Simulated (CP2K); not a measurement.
# C3H7In (SMILES C=[C](C)[InH2]) at GFN0-xTB

What is the vertical singlet–triplet gap of C3H7In at GFN0-xTB? 

The calculation is run with CP2K 2026.2.

2 further runs of the same task are left out: 2 set aside as unsound or not needed.

## (1) The structure to begin with

C3H7In: 11 atoms, total charge 0, spin state singlet. As SMILES, `C=[C](C)[InH2]`. Geometry: a GFN2-xTB relaxation, a rough one for these elements and not checked as a minimum.

Bond lengths: C1–C2 1.321 Å, C2–C3 1.493 Å, C2–In4 2.214 Å, C1–H5 1.085 Å, C1–H6 1.084 Å, C3–H7 1.095 Å, C3–H8 1.091 Å, C3–H9 1.094 Å, In4–H10 1.752 Å, In4–H11 1.757 Å. Some angles: C1–C2–C3 125.1°, C1–C2–In4 118.6°, C3–C2–In4 116.4°, C2–C1–H5 121.0°, C2–C1–H6 122.9°, C2–C3–H7 109.9°, C2–C3–H8 112.0°, C2–C3–H9 109.5°, C2–In4–H10 121.9°, C2–In4–H11 121.5°.

## (2) A single-point energy at GFN0-xTB

File calc.inp:

```
&GLOBAL
   PROJECT calc
   RUN_TYPE ENERGY
   PRINT_LEVEL MEDIUM
&END

&FORCE_EVAL
   METHOD QUICKSTEP
   &DFT
      CHARGE 0
      MULTIPLICITY 1
      ! Quickstep
      &QS
         METHOD XTB
         EPS_DEFAULT 1.0E-10
         &XTB
            GFN_TYPE 0
            CHECK_ATOMIC_CHARGES F
         &END
      &END
      ! no periodic images
      &POISSON
         PERIODIC NONE
         POISSON_SOLVER ANALYTIC
      &END
      ! self-consistent field
      &SCF
         SCF_GUESS ATOMIC
         EPS_SCF 1.0E-06
         MAX_SCF 150
         ADDED_MOS 8
         &DIAGONALIZATION
            ALGORITHM STANDARD
         &END
         &MIXING
            METHOD DIRECT_P_MIXING
            ALPHA 0.4
         &END
      &END
      &PRINT
         &MOMENTS
            PERIODIC F
            REFERENCE COM
            MAX_MOMENT 1
         &END
         &MO ON
            ENERGIES T
            OCCUPATION_NUMBERS T
            NDIGITS 6
            &EACH
               QS_SCF 0
            &END
            ADD_LAST NUMERIC
         &END
         &HIRSHFELD OFF
         &END
      &END
   &END
   &SUBSYS
      &CELL
         ABC [angstrom] 10.9 12.3 12.9
         PERIODIC NONE
      &END
      &COORD
         C      0.161410     1.528670     0.475350
         C     -0.013410     0.248230     0.199980
         C     -0.610350    -0.755560     1.130800
         In     0.588550    -0.497790    -1.795360
         H      0.608890     2.200020    -0.250590
         H     -0.120910     1.971150     1.424040
         H     -1.364310    -1.349220     0.604190
         H     -1.068610    -0.283630     2.001090
         H      0.167560    -1.445080     1.471190
         H      1.502600     0.491160    -2.916190
         H      0.148580    -2.107950    -2.344500
      &END
      &TOPOLOGY
         &CENTER_COORDINATES
         &END
      &END
   &END
&END
```

Launch:

```
$ OMP_NUM_THREADS=1 cp2k.psmp -i calc.inp -o calc.out
```

What it wrote:

```text
CP2K| version string:                                       CP2K version 2026.2
[...]
 GLOBAL| Method name                                                        CP2K
[...]
 GLOBAL| Run type                                                         ENERGY
[...]
                             - Atoms:                                         11
[...]
                             - Spherical basis functions:                     35
[...]
 Number of electrons:                                                         22
[...]
 TB_DIPOLE| Moment [Debye]         -0.28286542      -0.15402163       0.81407403
 TB_DIPOLE| Derivative [a.u.]       0.00000000       0.00000000       0.00000000
[...]
 ENERGY| Total FORCE_EVAL ( QS ) energy [hartree]            -11.485173043130828
[...]
```

It took 0.26 s on 1 thread of Arm Neoverse V1, shared host.

## (3) The triplet, same level

File molecule.inp:

```
&GLOBAL
    PROJECT molecule
    RUN_TYPE ENERGY
    PRINT_LEVEL MEDIUM
&END GLOBAL
&FORCE_EVAL
    METHOD QS
    &DFT
        MULTIPLICITY 3
        UNRESTRICTED_KOHN_SHAM T
        &QS
            METHOD XTB
            EPS_DEFAULT 1.0E-10
            &XTB
                GFN_TYPE 0
                CHECK_ATOMIC_CHARGES F
            &END XTB
        &END QS
        &POISSON
            PERIODIC NONE
            POISSON_SOLVER ANALYTIC
        &END POISSON
        &SCF
            SCF_GUESS ATOMIC
            EPS_SCF 1.0E-06
            MAX_SCF 150
            ADDED_MOS 8
            &DIAGONALIZATION
                ALGORITHM STANDARD
            &END DIAGONALIZATION
            &MIXING
                METHOD DIRECT_P_MIXING
                ALPHA 0.4
            &END MIXING
        &END SCF
        &PRINT
            &MOMENTS
                PERIODIC F
                REFERENCE COM
                MAX_MOMENT 1
            &END MOMENTS
            &MO ON
                ENERGIES T
                OCCUPATION_NUMBERS T
                NDIGITS 6
                &EACH
                    QS_SCF 0
                &END EACH
                ADD_LAST NUMERIC
            &END MO
            &HIRSHFELD OFF
            &END HIRSHFELD
        &END PRINT
    &END DFT
    &SUBSYS
        &CELL
            ABC 10.9 12.3 12.9
            PERIODIC NONE
        &END CELL
        &COORD
            C      0.161410     1.528670     0.475350
            C     -0.013410     0.248230     0.199980
            C     -0.610350    -0.755560     1.130800
            In     0.588550    -0.497790    -1.795360
            H      0.608890     2.200020    -0.250590
            H     -0.120910     1.971150     1.424040
            H     -1.364310    -1.349220     0.604190
            H     -1.068610    -0.283630     2.001090
            H      0.167560    -1.445080     1.471190
            H      1.502600     0.491160    -2.916190
            H      0.148580    -2.107950    -2.344500
        &END COORD
        &TOPOLOGY
            &CENTER_COORDINATES
            &END CENTER_COORDINATES
        &END TOPOLOGY
    &END SUBSYS
&END FORCE_EVAL
```

Launch:

```
$ OMP_NUM_THREADS=1 cp2k.psmp molecule.inp > molecule.out
```

What it wrote:

```text
CP2K| version string:                                       CP2K version 2026.2
[...]
 GLOBAL| Method name                                                        CP2K
[...]
 GLOBAL| Run type                                                         ENERGY
[...]
                             - Atoms:                                         11
[...]
                             - Spherical basis functions:                     35
[...]
 Number of electrons:                                                         12
[...]
 TB_DIPOLE| Moment [Debye]         -1.74663611       1.65199053       5.54543928
 TB_DIPOLE| Derivative [a.u.]       0.00000000       0.00000000       0.00000000
[...]
 ENERGY| Total FORCE_EVAL ( QS ) energy [hartree]            -11.341691854797610
[...]
```

Run time: 0.26 s. Hardware: 1 thread of Arm Neoverse V1, shared host.

## (4) What came out

At GFN0-xTB:

| quantity | value |
| --- | --- |
| singlet: total energy | -11.48517 Eh |
| singlet: dipole moment (from atomic charges alone) | 0.88 D |
| singlet: HOMO energy | -11.46 eV |
| singlet: LUMO energy | -7.55 eV |
| singlet: HOMO–LUMO gap | 3.90 eV |
| singlet: dispersion energy | -6.57 kJ/mol |
| triplet: total energy | -11.34169 Eh |
| triplet: dipole moment (from atomic charges alone) | 6.04 D |
| triplet: HOMO energy (highest over α and β) | -7.55 eV |
| triplet: dispersion energy | -6.57 kJ/mol |
| vertical energy of the triplet above the singlet | 3.904 eV |

The method runs without spin polarisation, so open shells lack the exchange term that lowers high spin: such gaps come out too high and can have the wrong sign. At this shape the triplet lies 3.90 eV (377 kJ/mol) above the singlet. The dipole (singlet) comes from point charges on the atoms alone, without atomic dipoles, so it is partial. The dipole (triplet) comes from point charges on the atoms alone, without atomic dipoles, so it is partial.
